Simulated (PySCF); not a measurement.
# C₄H₆F₂O: core binding energies at several levels of theory, part 2 of 4

PySCF 2.14.0. Atoms count from 0. The steps go on from the part before.

## Step 5: Core holes by ΔSCF: PBE0, X2C

What the job is given:

```
{"job": {"kind": "xps", "xc": "PBE0"}, "charge": 0, "multiplicity": 1}
C      1.960101     0.020160    -0.253332
O      0.819612    -0.563506     0.334109
C     -0.398179    -0.053271     0.077850
C     -0.763551     0.967254    -0.706484
F      0.081170     1.711816    -1.433727
C     -1.431797    -0.822316     0.849462
F     -2.694117    -0.356060     0.619777
H      2.820415    -0.562449     0.100276
H      2.079806     1.070384     0.055876
H      1.916817    -0.023113    -1.352426
H     -1.809497     1.256484    -0.800757
H     -1.202639    -0.750037     1.927454
H     -1.375494    -1.887866     0.564352
```

Level: delta-SCF UKS PBE0, pcX-2 on the ionised atom, pcseg-1 elsewhere, spin-free X2C.

The program printed:

```text
ground state, core basis on atom 0 (C), 159 functions
  cycle   1  E = -430.57462032  |g| = 6.08e-01
  cycle   2  E = -430.50907477  |g| = 8.71e-01
  cycle   3  E = -430.63719162  |g| = 7.91e-02
  cycle   4  E = -430.63813212  |g| = 4.12e-02
  cycle   5  E = -430.63844228  |g| = 1.13e-02
  cycle   6  E = -430.63846759  |g| = 3.67e-03
  cycle   7  E = -430.63846969  |g| = 7.28e-04
  cycle   8  E = -430.63847096  |g| = 1.79e-04
  E(ground) = -430.63831382 Eh
hole in C 1s of atom 0
  cycle   1  E = -419.36163825  |g| = 1.50e+00
  cycle   2  E = -418.27119619  |g| = 1.96e+00
  cycle   3  E = -419.75670888  |g| = 5.69e-01
  cycle   4  E = -419.86141324  |g| = 3.20e-01
  cycle   5  E = -419.89706609  |g| = 9.81e-02
  cycle   6  E = -419.90062284  |g| = 4.07e-02
  cycle   7  E = -419.90140694  |g| = 1.14e-02
  cycle   8  E = -419.90146919  |g| = 4.09e-03
  cycle   9  E = -419.90148625  |g| = 1.75e-03
  cycle  10  E = -419.90148819  |g| = 1.08e-03
  cycle  11  E = -419.90148952  |g| = 2.39e-04
  E(ion) = -419.90135736 Eh   <S^2> = 0.7647   hole on atom = 1.000   binding energy = 292.167 eV
ground state, core basis on atom 1 (O), 159 functions
  cycle   1  E = -430.66762074  |g| = 9.09e-02
  cycle   2  E = -430.66742429  |g| = 4.19e-02
  cycle   3  E = -430.66730155  |g| = 4.85e-02
  cycle   4  E = -430.66774448  |g| = 3.98e-03
  cycle   5  E = -430.66774777  |g| = 6.18e-04
  cycle   6  E = -430.66774833  |g| = 1.78e-04
  E(ground) = -430.66748667 Eh
hole in O 1s of atom 1
  cycle   1  E = -410.04846153  |g| = 2.24e+00
  cycle   2  E = -409.62011426  |g| = 2.18e+00
  cycle   3  E = -410.78094913  |g| = 4.62e-01
  cycle   4  E = -410.81497285  |g| = 3.34e-01
  cycle   5  E = -410.86754854  |g| = 4.47e-02
  cycle   6  E = -410.86818816  |g| = 1.53e-02
  cycle   7  E = -410.86828075  |g| = 4.69e-03
  cycle   8  E = -410.86828867  |g| = 1.24e-03
  cycle   9  E = -410.86828893  |g| = 3.65e-04
  E(ion) = -410.86797214 Eh   <S^2> = 0.7583   hole on atom = 1.000   binding energy = 538.772 eV
ground state, core basis on atom 2 (C), 159 functions
  cycle   1  E = -430.64312432  |g| = 7.87e-02
  cycle   2  E = -430.64242435  |g| = 8.29e-02
  cycle   3  E = -430.64357692  |g| = 2.17e-02
  cycle   4  E = -430.64365112  |g| = 7.47e-03
  cycle   5  E = -430.64366496  |g| = 8.33e-04
  cycle   6  E = -430.64366338  |g| = 1.87e-04
  E(ground) = -430.64354620 Eh
hole in C 1s of atom 2
  cycle   1  E = -419.35419076  |g| = 1.53e+00
  cycle   2  E = -418.53332492  |g| = 1.98e+00
  cycle   3  E = -419.83730845  |g| = 4.43e-01
  cycle   4  E = -419.89147465  |g| = 2.52e-01
  cycle   5  E = -419.91344717  |g| = 6.49e-02
  cycle   6  E = -419.91487876  |g| = 2.27e-02
  cycle   7  E = -419.91512068  |g| = 7.53e-03
  cycle   8  E = -419.91518164  |g| = 4.32e-03
  cycle   9  E = -419.91523936  |g| = 2.60e-03
  cycle  10  E = -419.91526633  |g| = 1.49e-03
  cycle  11  E = -419.91527179  |g| = 6.27e-04
  cycle  12  E = -419.91527210  |g| = 2.72e-04
  E(ion) = -419.91513763 Eh   <S^2> = 0.7917   hole on atom = 1.000   binding energy = 291.935 eV
ground state, core basis on atom 3 (C), 159 functions
  cycle   1  E = -430.64289224  |g| = 6.44e-02
  cycle   2  E = -430.64260494  |g| = 4.60e-02
  cycle   3  E = -430.64287390  |g| = 3.03e-02
  cycle   4  E = -430.64308424  |g| = 7.06e-03
  cycle   5  E = -430.64309287  |g| = 2.93e-04
  E(ground) = -430.64304461 Eh
hole in C 1s of atom 3
  cycle   1  E = -419.35430860  |g| = 1.52e+00
  cycle   2  E = -418.66272185  |g| = 1.90e+00
  cycle   3  E = -419.83974711  |g| = 4.63e-01
  cycle   4  E = -419.88734510  |g| = 3.01e-01
  cycle   5  E = -419.91929648  |g| = 6.16e-02
  cycle   6  E = -419.92060427  |g| = 1.73e-02
  cycle   7  E = -419.92072800  |g| = 5.07e-03
  cycle   8  E = -419.92074567  |g| = 2.58e-03
  cycle   9  E = -419.92075509  |g| = 1.25e-03
  cycle  10  E = -419.92075735  |g| = 6.75e-04
  cycle  11  E = -419.92075775  |g| = 2.45e-04
  E(ion) = -419.92068215 Eh   <S^2> = 0.7726   hole on atom = 1.000   binding energy = 291.770 eV
ground state, core basis on atom 4 (F), 159 functions
  cycle   1  E = -430.68918051  |g| = 1.10e-01
  cycle   2  E = -430.68900344  |g| = 4.93e-02
  cycle   3  E = -430.68903006  |g| = 4.82e-02
  cycle   4  E = -430.68936149  |g| = 2.48e-03
  cycle   5  E = -430.68936196  |g| = 8.58e-04
  cycle   6  E = -430.68936162  |g| = 2.25e-04
  E(ground) = -430.68906860 Eh
hole in F 1s of atom 4
  cycle   1  E = -404.35159273  |g| = 2.60e+00
  cycle   2  E = -404.34393834  |g| = 2.07e+00
  cycle   3  E = -405.17807778  |g| = 4.27e-01
  cycle   4  E = -405.19426333  |g| = 3.60e-01
  cycle   5  E = -405.25476927  |g| = 4.70e-02
  cycle   6  E = -405.25536479  |g| = 2.40e-02
  cycle   7  E = -405.25558055  |g| = 4.58e-03
  cycle   8  E = -405.25558744  |g| = 1.23e-03
  cycle   9  E = -405.25558801  |g| = 5.20e-04
  cycle  10  E = -405.25558805  |g| = 1.36e-04
  E(ion) = -405.25538487 Eh   <S^2> = 0.7553   hole on atom = 1.000   binding energy = 692.086 eV
ground state, core basis on atom 5 (C), 159 functions
  cycle   1  E = -430.64134417  |g| = 8.38e-02
  cycle   2  E = -430.64058633  |g| = 9.10e-02
  cycle   3  E = -430.64188818  |g| = 2.02e-02
  cycle   4  E = -430.64194611  |g| = 8.80e-03
  cycle   5  E = -430.64196443  |g| = 9.78e-04
  cycle   6  E = -430.64196526  |g| = 1.95e-04
  E(ground) = -430.64182028 Eh
hole in C 1s of atom 5
  cycle   1  E = -419.33065410  |g| = 1.51e+00
  cycle   2  E = -417.00793454  |g| = 2.40e+00
  cycle   3  E = -419.58059641  |g| = 8.54e-01
  cycle   4  E = -419.81842031  |g| = 3.62e-01
  cycle   5  E = -419.86314099  |g| = 1.32e-01
  cycle   6  E = -419.86804227  |g| = 6.51e-02
  cycle   7  E = -419.86997618  |g| = 1.72e-02
  cycle   8  E = -419.87010852  |g| = 3.46e-03
  cycle   9  E = -419.87011585  |g| = 1.85e-03
  cycle  10  E = -419.87011763  |g| = 8.27e-04
  cycle  11  E = -419.87011934  |g| = 2.54e-04
  E(ion) = -419.86998499 Eh   <S^2> = 0.7646   hole on atom = 1.000   binding energy = 293.117 eV
ground state, core basis on atom 6 (F), 159 functions
  cycle   1  E = -430.68853208  |g| = 1.11e-01
  cycle   2  E = -430.68832643  |g| = 5.18e-02
  cycle   3  E = -430.68836461  |g| = 4.89e-02
  cycle   4  E = -430.68871774  |g| = 4.98e-03
  cycle   5  E = -430.68872328  |g| = 6.55e-04
  cycle   6  E = -430.68872414  |g| = 1.57e-04
  E(ground) = -430.68873522 Eh
hole in F 1s of atom 6
  cycle   1  E = -404.36165850  |g| = 2.59e+00
  cycle   2  E = -403.09092577  |g| = 2.47e+00
  cycle   3  E = -404.75224054  |g| = 1.02e+00
  cycle   4  E = -405.22850398  |g| = 2.87e-01
  cycle   5  E = -405.24487331  |g| = 1.51e-01
  cycle   6  E = -405.25309903  |g| = 4.67e-02
  cycle   7  E = -405.25393536  |g| = 1.13e-02
  cycle   8  E = -405.25397384  |g| = 4.74e-03
  cycle   9  E = -405.25398338  |g| = 1.05e-03
  cycle  10  E = -405.25398419  |g| = 3.93e-04
  E(ion) = -405.25399038 Eh   <S^2> = 0.7553   hole on atom = 1.000   binding energy = 692.115 eV
```

Run time: 61 s. Hardware: 1 thread of Arm Neoverse V1, shared host; peak memory 0.62 GiB.

The holes in one table. −ε is the ground-state orbital energy:

| hole | stands for | environment | ΔSCF (eV) | −ε (eV) | ⟨S²⟩ |
| --- | --- | --- | --- | --- | --- |
| C1s on C0 | C0 | methyl carbon bonded to O | 292.17 | 279.9 | 0.765 |
| O1s on O1 | O1 | ether oxygen | 538.77 | 524.3 | 0.758 |
| C1s on C2 | C2 | alkene carbon bearing oxygen | 291.93 | 280.2 | 0.792 |
| C1s on C3 | C3 | β carbon of an enol-ether or enamine type C=C | 291.77 | 280.2 | 0.773 |
| F1s on F4 | F4 | vinylic fluorine | 692.09 | 674.9 | 0.755 |
| C1s on C5 | C5 | allylic sp3 CH2 bonded to F | 293.12 | 280.8 | 0.765 |
| F1s on F6 | F6 | fluorine on an sp3 carbon | 692.11 | 674.6 | 0.755 |

## Step 6: X-ray photoelectron lines: PBE, X2C

Settings changed since step 5:

```diff
@@ -1,2 +1,2 @@
-{"job": {"kind": "xps", "xc": "PBE0"}, "charge": 0, "multiplicity": 1}
+{"job": {"kind": "xps", "xc": "PBE"}, "charge": 0, "multiplicity": 1}
 C      1.960101     0.020160    -0.253332
```

Level: delta-SCF UKS PBE, pcX-2 on the ionised atom, pcseg-1 elsewhere, spin-free X2C.

The program printed:

```text
ground state, core basis on atom 0 (C), 159 functions
  cycle   1  E = -430.55795329  |g| = 6.39e-01
  cycle   2  E = -430.36903181  |g| = 1.21e+00
  cycle   3  E = -430.62176507  |g| = 2.12e-01
  cycle   4  E = -430.62986657  |g| = 1.06e-01
  cycle   5  E = -430.63206004  |g| = 3.63e-02
  cycle   6  E = -430.63238374  |g| = 8.26e-03
  cycle   7  E = -430.63239714  |g| = 3.11e-03
  cycle   8  E = -430.63239913  |g| = 4.75e-04
  E(ground) = -430.63221715 Eh
hole in C 1s of atom 0
  cycle   1  E = -419.36992104  |g| = 1.51e+00
  cycle   2  E = -416.68434957  |g| = 2.60e+00
  cycle   3  E = -419.29340276  |g| = 1.19e+00
  cycle   4  E = -419.77975456  |g| = 5.65e-01
  cycle   5  E = -419.87855636  |g| = 2.63e-01
  cycle   6  E = -419.90028944  |g| = 1.55e-01
  cycle   7  E = -419.91178841  |g| = 3.23e-02
  cycle   8  E = -419.91218050  |g| = 6.97e-03
  cycle   9  E = -419.91219418  |g| = 3.55e-03
  cycle  10  E = -419.91219913  |g| = 6.30e-04
  cycle  11  E = -419.91219882  |g| = 1.98e-04
  E(ion) = -419.91204761 Eh   <S^2> = 0.7620   hole on atom = 1.000   binding energy = 291.711 eV
ground state, core basis on atom 1 (O), 159 functions
  cycle   1  E = -430.66031565  |g| = 1.14e-01
  cycle   2  E = -430.65936216  |g| = 7.66e-02
  cycle   3  E = -430.65819978  |g| = 1.05e-01
  cycle   4  E = -430.66044176  |g| = 1.55e-02
  cycle   5  E = -430.66050168  |g| = 1.69e-03
  cycle   6  E = -430.66050313  |g| = 5.87e-04
  cycle   7  E = -430.66050109  |g| = 1.67e-04
  E(ground) = -430.66018861 Eh
hole in O 1s of atom 1
  cycle   1  E = -410.05126694  |g| = 2.25e+00
  cycle   2  E = -408.67126861  |g| = 2.75e+00
  cycle   3  E = -410.53305893  |g| = 8.42e-01
  cycle   4  E = -410.61865857  |g| = 7.21e-01
  cycle   5  E = -410.86636042  |g| = 1.28e-01
  cycle   6  E = -410.87048594  |g| = 7.29e-02
  cycle   7  E = -410.87235836  |g| = 1.78e-02
  cycle   8  E = -410.87247002  |g| = 4.81e-03
  cycle   9  E = -410.87247842  |g| = 6.95e-04
  cycle  10  E = -410.87247955  |g| = 3.04e-04
  E(ion) = -410.87210403 Eh   <S^2> = 0.7567   hole on atom = 1.000   binding energy = 538.461 eV
ground state, core basis on atom 2 (C), 159 functions
  cycle   1  E = -430.63571667  |g| = 9.08e-02
  cycle   2  E = -430.63381459  |g| = 1.16e-01
  cycle   3  E = -430.63598354  |g| = 4.11e-02
  cycle   4  E = -430.63619725  |g| = 2.05e-02
  cycle   5  E = -430.63630120  |g| = 3.16e-03
  cycle   6  E = -430.63630334  |g| = 5.38e-04
  cycle   7  E = -430.63630347  |g| = 1.90e-04
  E(ground) = -430.63617573 Eh
hole in C 1s of atom 2
  cycle   1  E = -419.36776013  |g| = 1.54e+00
  cycle   2  E = -417.42509928  |g| = 2.63e+00
  cycle   3  E = -419.76352922  |g| = 6.50e-01
  cycle   4  E = -419.79850513  |g| = 5.80e-01
  cycle   5  E = -419.91679959  |g| = 1.74e-01
  cycle   6  E = -419.92597367  |g| = 8.77e-02
  cycle   7  E = -419.92907423  |g| = 2.45e-02
  cycle   8  E = -419.92931878  |g| = 7.81e-03
  cycle   9  E = -419.92934738  |g| = 2.60e-03
  cycle  10  E = -419.92934942  |g| = 8.90e-04
  cycle  11  E = -419.92935093  |g| = 5.86e-04
  cycle  12  E = -419.92935170  |g| = 2.15e-04
  E(ion) = -419.92920178 Eh   <S^2> = 0.7713   hole on atom = 1.000   binding energy = 291.352 eV
ground state, core basis on atom 3 (C), 159 functions
  cycle   1  E = -430.63586075  |g| = 7.95e-02
  cycle   2  E = -430.63473644  |g| = 7.62e-02
  cycle   3  E = -430.63517608  |g| = 6.07e-02
  cycle   4  E = -430.63601397  |g| = 2.44e-02
  cycle   5  E = -430.63612792  |g| = 8.84e-04
  cycle   6  E = -430.63612856  |g| = 3.69e-04
  E(ground) = -430.63606698 Eh
hole in C 1s of atom 3
  cycle   1  E = -419.36707499  |g| = 1.53e+00
  cycle   2  E = -415.28262873  |g| = 3.04e+00
  cycle   3  E = -419.12841404  |g| = 1.38e+00
  cycle   4  E = -419.81800886  |g| = 5.55e-01
  cycle   5  E = -419.90294088  |g| = 2.88e-01
  cycle   6  E = -419.92548464  |g| = 1.40e-01
  cycle   7  E = -419.93271367  |g| = 3.31e-02
  cycle   8  E = -419.93311834  |g| = 1.24e-02
  cycle   9  E = -419.93317114  |g| = 4.64e-03
  cycle  10  E = -419.93318046  |g| = 6.20e-04
  cycle  11  E = -419.93318110  |g| = 3.13e-04
  E(ion) = -419.93308724 Eh   <S^2> = 0.7659   hole on atom = 1.000   binding energy = 291.243 eV
ground state, core basis on atom 4 (F), 159 functions
  cycle   1  E = -430.68224001  |g| = 1.38e-01
  cycle   2  E = -430.68141623  |g| = 8.39e-02
  cycle   3  E = -430.68095783  |g| = 9.85e-02
  cycle   4  E = -430.68241949  |g| = 1.68e-02
  cycle   5  E = -430.68249132  |g| = 1.70e-03
  cycle   6  E = -430.68249237  |g| = 9.03e-04
  cycle   7  E = -430.68249322  |g| = 1.30e-04
  E(ground) = -430.68210816 Eh
hole in F 1s of atom 4
  cycle   1  E = -404.35181835  |g| = 2.61e+00
  cycle   2  E = -401.86147071  |g| = 2.96e+00
  cycle   3  E = -404.08363187  |g| = 1.45e+00
  cycle   4  E = -405.13104266  |g| = 5.65e-01
  cycle   5  E = -405.18765745  |g| = 4.22e-01
  cycle   6  E = -405.25513739  |g| = 1.11e-01
  cycle   7  E = -405.25873354  |g| = 3.28e-02
  cycle   8  E = -405.25916678  |g| = 5.94e-03
  cycle   9  E = -405.25918124  |g| = 1.72e-03
  cycle  10  E = -405.25918145  |g| = 6.87e-04
  cycle  11  E = -405.25918168  |g| = 1.47e-04
  E(ion) = -405.25892331 Eh   <S^2> = 0.7543   hole on atom = 1.000   binding energy = 691.800 eV
ground state, core basis on atom 5 (C), 159 functions
  cycle   1  E = -430.63490977  |g| = 9.02e-02
  cycle   2  E = -430.63300863  |g| = 1.16e-01
  cycle   3  E = -430.63498776  |g| = 4.59e-02
  cycle   4  E = -430.63523425  |g| = 2.88e-02
  cycle   5  E = -430.63543867  |g| = 2.65e-03
  cycle   6  E = -430.63544037  |g| = 6.11e-04
  cycle   7  E = -430.63544137  |g| = 1.83e-04
  E(ground) = -430.63528351 Eh
hole in C 1s of atom 5
  cycle   1  E = -419.34189547  |g| = 1.52e+00
  cycle   2  E = -416.22633838  |g| = 2.79e+00
  cycle   3  E = -419.46549645  |g| = 1.03e+00
  cycle   4  E = -419.78807597  |g| = 5.10e-01
  cycle   5  E = -419.86534679  |g| = 2.00e-01
  cycle   6  E = -419.87065442  |g| = 1.58e-01
  cycle   7  E = -419.88289091  |g| = 3.50e-02
  cycle   8  E = -419.88343281  |g| = 6.86e-03
  cycle   9  E = -419.88344449  |g| = 3.98e-03
  cycle  10  E = -419.88345069  |g| = 5.74e-04
  cycle  11  E = -419.88345126  |g| = 3.59e-04
  E(ion) = -419.88330307 Eh   <S^2> = 0.7616   hole on atom = 1.000   binding energy = 292.576 eV
ground state, core basis on atom 6 (F), 159 functions
  cycle   1  E = -430.68179079  |g| = 1.39e-01
  cycle   2  E = -430.68093872  |g| = 8.64e-02
  cycle   3  E = -430.68062501  |g| = 9.51e-02
  cycle   4  E = -430.68197010  |g| = 2.00e-02
  cycle   5  E = -430.68206792  |g| = 1.08e-03
  cycle   6  E = -430.68206772  |g| = 5.71e-04
  cycle   7  E = -430.68206709  |g| = 1.26e-04
  E(ground) = -430.68210346 Eh
hole in F 1s of atom 6
  cycle   1  E = -404.36245145  |g| = 2.61e+00
  cycle   2  E = -402.66103450  |g| = 2.80e+00
  cycle   3  E = -404.48867735  |g| = 1.25e+00
  cycle   4  E = -405.18761671  |g| = 4.57e-01
  cycle   5  E = -405.21843898  |g| = 2.90e-01
  cycle   6  E = -405.24957697  |g| = 1.29e-01
  cycle   7  E = -405.25582411  |g| = 6.05e-02
  cycle   8  E = -405.25738564  |g| = 3.93e-03
  cycle   9  E = -405.25738771  |g| = 3.72e-03
  cycle  10  E = -405.25739289  |g| = 5.26e-04
  cycle  11  E = -405.25739272  |g| = 1.46e-04
  E(ion) = -405.25741714 Eh   <S^2> = 0.7542   hole on atom = 1.000   binding energy = 691.841 eV
```

It took 31 s on 1 thread of Arm Neoverse V1, shared host; peak memory 0.62 GiB.

The holes in one table. −ε is the ground-state orbital energy:

| hole | stands for | environment | ΔSCF (eV) | −ε (eV) | ⟨S²⟩ |
| --- | --- | --- | --- | --- | --- |
| C1s on C0 | C0 | methyl carbon bonded to O | 291.71 | 270.6 | 0.762 |
| O1s on O1 | O1 | ether oxygen | 538.46 | 511.8 | 0.757 |
| C1s on C2 | C2 | alkene carbon bearing oxygen | 291.35 | 270.7 | 0.771 |
| C1s on C3 | C3 | β carbon of an enol-ether or enamine type C=C | 291.24 | 270.8 | 0.766 |
| F1s on F4 | F4 | vinylic fluorine | 691.80 | 660.9 | 0.754 |
| C1s on C5 | C5 | allylic sp3 CH2 bonded to F | 292.58 | 271.4 | 0.762 |
| F1s on F6 | F6 | fluorine on an sp3 carbon | 691.84 | 660.6 | 0.754 |

(Part 2 of 4 ends here.)
